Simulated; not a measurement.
Working through a single point in a Gaussian basis of CH5BOSSi, SMILES BC(=O)S[SiH3]

Computed with the program's Python interface.

Notebook, run cell by cell (the value of a cell's last expression is shown):

```python
import dft as az
from ase import Atoms

atoms = Atoms(['B', 'C', 'O', 'S', 'Si', 'H', 'H', 'H', 'H', 'H'], positions=[
    (-1.2201, 1.3788, 0.5157),
    (-1.2037, -0.121, 0.2537),
    (-2.0012, -0.6395, -0.5496),
    (0.0595, -1.1134, 1.1429),
    (1.4844, -0.9448, -0.4038),
    (-0.5262, 1.9503, 1.2665),
    (-2.0268, 2.0885, -0.0757),
    (0.9995, -1.461, -1.6571),
    (1.832, 0.4976, -0.5224),
    (2.6856, -1.6867, 0.0327),
])
ch5bossi = az.Crystal.molecule_from_ase(atoms)
```

```python
calculation = (
    ch5bossi.calculation()
    .basis(gaussian='def2-TZVP')
    .correlation('CCSD')
)
print(calculation.to_yaml())
result = calculation.run()
report = result.report

report['reference_energy_ev']
```

    crystal:
      periodic: [false, false, false]
      atoms:
        - { symbol: B, position_ang: [-1.2201, 1.3788, 0.5157] }
        - { symbol: C, position_ang: [-1.2037, -0.121, 0.2537] }
        - { symbol: O, position_ang: [-2.0012, -0.6395, -0.5496] }
        - { symbol: S, position_ang: [0.0595, -1.1134, 1.1429] }
        - { symbol: Si, position_ang: [1.4844, -0.9448, -0.4038] }
        - { symbol: H, position_ang: [-0.5262, 1.9503, 1.2665] }
        - { symbol: H, position_ang: [-2.0268, 2.0885, -0.0757] }
        - { symbol: H, position_ang: [0.9995, -1.461, -1.6571] }
        - { symbol: H, position_ang: [1.832, 0.4976, -0.5224] }
        - { symbol: H, position_ang: [2.6856, -1.6867, 0.0327] }
    basis:
      gaussian:
        orbitals: def2-TZVP
    correlation:
      method: ccsd
    -22499.062146772358

```python
report['free_energy_ev']
```

    -22521.36080261117

```python
for key in ('converged', 'free_energy_ev', 'reference_energy_ev', 'n_frozen', 'n_occupied', 'n_virtual'):
    print(f'{key:22s} {report[key]}')
```

    converged              True
    free_energy_ev         -22521.36080261117
    reference_energy_ev    -22499.062146772358
    n_frozen               13
    n_occupied             [14, 14]
    n_virtual              [170, 170]

```python
parts = report['correlation']
for name in ('random_phase', 'coupled_cluster', 'perturbative'):
    if name in parts:
        print(f'{name:16s} {parts[name]["energy"]["hartree"]:12.7f} Ha')
if 'second_order' in parts:
    pair = parts['second_order']
    print(f'MP2 same spin {pair["same_spin"]["hartree"]:.7f} Ha, opposite spin {pair["opposite_spin"]["hartree"]:.7f} Ha')
```

    coupled_cluster    -0.8194605 Ha
    MP2 same spin -0.1761950 Ha, opposite spin -0.5930966 Ha

```python
field = report['mean_field']
print('<S^2> =', round(abs(field['state']['spin_squared']), 4), ' all-electron relativity setting:', field['relativity'])
print('passes:', field['passes'])
if 'symmetry' in field:
    print('occupied orbitals by irrep:', field['symmetry']['occupied'])
```

    <S^2> = 0.0  all-electron relativity setting: none
    passes: {'evaluations': 33, 'products': 43}
    occupied orbitals by irrep: [{'A': 27}, {'A': 27}]

What to keep in mind:
- Total energies depend on the basis set; only differences at equal settings carry meaning.
- The geometry is a force-field or estimated start, not a minimum of this method, and the basis set is short of its limit.
- Inner cores stay frozen, so this is valence correlation.
- S² is that of the Hartree-Fock reference.
- It ran for 82 s on 1 thread of Arm Neoverse V1 (shared host), peak memory 2.4 GiB.
